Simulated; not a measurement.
**BFHN + SiH₄: a complex and its separated parts**

The complex below is one end of an elementary step. How strongly is it bound against its free parts?

The runs use an electronic-structure code, Gaussian basis; PBE0-D4/def2-TZVP structures, single points in def2-TZVPP, no counterpoise correction.

Levels: SPW92, PBE-D4, BLYP-D4, r2SCAN-D4, B97M-V, PBE0-D4, B3LYP-D4, r2SCAN0-D4, BHLYP-D4, CAM-B3LYP-D4, wB97X-V, wB97M-V, B2PLYP, PBE-QIDH, RPA on PBE, Hartree-Fock, MP2, CCSD, CCSD(T).

Cores are frozen in the correlated methods. B3LYP uses VWN-RPA correlation. B2PLYP carries no dispersion term here.

11 further runs of the same task are left out: 11 set aside as unsound or not needed.

## 1. Starting geometry

The complex: 9 atoms, charge 0, spin multiplicity 1.

Atoms are counted from 1 here; the program's logs count them from 0.

Bond lengths: B1–N3 1.243 Å, B1–F5 1.288 Å, Si2–H7 1.514 Å, Si2–H8 1.514 Å, N3–H9 0.991 Å, H4–H6 0.825 Å. Angles: N3–B1–F5 179.8°, H7–Si2–H8 95.5°, B1–N3–H9 161.8°.

Geometry (Å):

```xyz
9
BFH5NSi
B    -1.5511   -0.7740   -1.0941
Si    0.2616    1.4390    0.8833
N    -0.6013   -1.5751   -1.1099
H     0.7520   -0.1186    0.2818
F    -2.5333    0.0595   -1.0736
H     1.4350    0.0954    0.6918
H     1.5432    2.1076    0.4330
H     0.7393    1.1396    2.2884
H    -0.0452   -2.3733   -1.3009
```

Its parts: BFHN holds atoms 1, 3, 5, 9; SiH₄ holds atoms 2, 4, 6, 7, 8. Each part counts its atoms afresh in its own runs.

## 2. Relaxing BFHN alone

relax-a/in.yaml

```yaml
crystal:
  periodic: [false, false, false]
  atoms:
    - {symbol: B, position_ang: [-1.551137, -0.773952, -1.094076]}
    - {symbol: N, position_ang: [-0.601328, -1.575070, -1.109893]}
    - {symbol: F, position_ang: [-2.533322, 0.059460, -1.073553]}
    - {symbol: H, position_ang: [-0.045205, -2.373313, -1.300945]}
basis:
  gaussian: {orbitals: def2-TZVP}
hamiltonian: {xc: pbe0, dispersion: d4}
relax: {f_tol: 0.005, max_steps: 200}
```

No record of the launch command was kept for these runs.

After this run come: Relaxing SiH₄ alone; wB97M-V/def2-TZVPP; CCSD(T)/def2-TZVPP; Vibrations of BFHN; Vibrations of SiH₄.

What does the calculation give? Wanted: complex less parts, CCSD(T)/def2-TZVPP; with zero-point energy; largest T1 diagnostic.

The runs gave:

| quantity | value |
| --- | --- |
| complex less parts, CCSD(T)/def2-TZVPP | -8.8 kJ/mol |
| with zero-point energy | -5.5 kJ/mol |
| largest T1 diagnostic | 0.015 |

At CCSD(T) the complex lies 8.8 kJ/mol below its parts. The functionals run from PBE-QIDH, off by -0.5 kJ/mol, to SPW92, off by -11.4 kJ/mol, against CCSD(T). Mean unsigned error by rung: LDA 11.4, GGA 4.1, meta-GGA 2.5, hybrid 3.4, range-separated hybrid 2.3, double hybrid 1.8 kJ/mol. PBE-D4 gives a relative energy 5.4 kJ/mol too low, an error of 61 % of the reference. No counterpoise was applied, and triple zeta lacks some correlation, so the CCSD(T) reference has a basis error of its own, and close matches with it are partly luck.

Time and hardware: 97 of the runs behind this (inputs of 4 to 9 atoms) took 0.2 s to 3.3 min of wall time each (median 1.6 s), on 4 threads (processor not recorded). Of these: PBE-D4/def2-TZVPP (5 runs, 4 to 9 atoms), 0.3 to 1.3 s each; B3LYP-D4/def2-TZVPP (5 runs, 4 to 9 atoms), 0.35 to 1.6 s each; r2SCAN0-D4/def2-TZVPP (5 runs, 4 to 9 atoms), 0.75 to 2.7 s each; PBE0-D4/def2-TZVP relaxation (2 runs, 4 to 5 atoms), 1.6 to 4.2 s each; B97M-V/def2-TZVPP (5 runs, 4 to 9 atoms), 1.2 to 6 s each; PBE0-D4/def2-TZVP vibrational analysis (5 runs, 4 to 9 atoms), 5.5 to 60 s each. The times give a sense of scale, and aren't a controlled comparison. The program was a development build.
